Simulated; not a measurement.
# H5O2PSi, SMILES O[SiH2]PO: a rigid scan of one bond angle

Program: the Python package of the program (0.2.0).

Notebook, run cell by cell (the value of a cell's last expression is shown):

In [1]:
```python
import warnings

import dft as az
from ase import Atoms
```

In [2]:
```python
warnings.simplefilter("ignore", az.DeckWarning)
```

In [3]:
```python
atoms = Atoms(["O", "Si", "P", "O", "H", "H", "H", "H", "H"], positions=[
    [-1.0108, 0.7681, -1.08],
    [0.4601, 1.0621, -0.4775],
    [0.7186, -0.7496, 0.795],
    [-0.7287, -1.1584, 1.0461],
    [-1.5357, 0.1256, -0.6007],
    [0.4665, 2.3053, 0.355],
    [1.5007, 1.1081, -1.5549],
    [1.0842, -1.6298, -0.2546],
    [-0.8664, -1.8777, 1.7546],
])
```

In [4]:
```python
first = (
    az.Crystal.molecule_from_ase(atoms).calculation()
    .basis(gaussian="6-31G*")
    .functional("pbe", dispersion="d3bj")
    .accuracy("medium")
    .relax(force_tolerance=0.02, max_steps=80)
)
atoms.positions = first.run(threads=1, pin="off").report["positions_ang"]
```

In [5]:
```python
rows = []
for angle in [85, 95, 105, 115, 125, 140, 160]:
    bent = atoms.copy()
    bent.set_angle(2, 3, 8, angle, indices=[8])
    calc = (
        az.Crystal.molecule_from_ase(bent).calculation()
        .basis(gaussian="6-31G*")
        .functional("pbe", dispersion="d3bj")
        .accuracy("medium")
    )
    rows.append((angle, calc.run(threads=1, pin="off").report["free_energy_ev"]))
floor = min(e for _, e in rows)
for angle, e in rows:
    print(f"angle P2-O3-H8 = {angle:3d} deg   {1000 * (e - floor):9.1f} meV")
```
```text
angle P2-O3-H8 =  85 deg       311.4 meV
angle P2-O3-H8 =  95 deg        87.6 meV
angle P2-O3-H8 = 105 deg         0.0 meV
angle P2-O3-H8 = 115 deg        31.9 meV
angle P2-O3-H8 = 125 deg       162.2 meV
angle P2-O3-H8 = 140 deg       482.5 meV
angle P2-O3-H8 = 160 deg       961.2 meV
```

What to keep in mind:
- The settings weren't tested for convergence.
- The scan is rigid, and the energies are electronic, in a modest basis. The zero is the lowest point of the grid, which needn't be the minimum.
- Run time: 30 s on 1 thread of INTEL(R) XEON(R) PLATINUM 8581C CPU @ 2.10GHz (Emerald Rapids), on a shared host, peak memory 0.21 GiB.
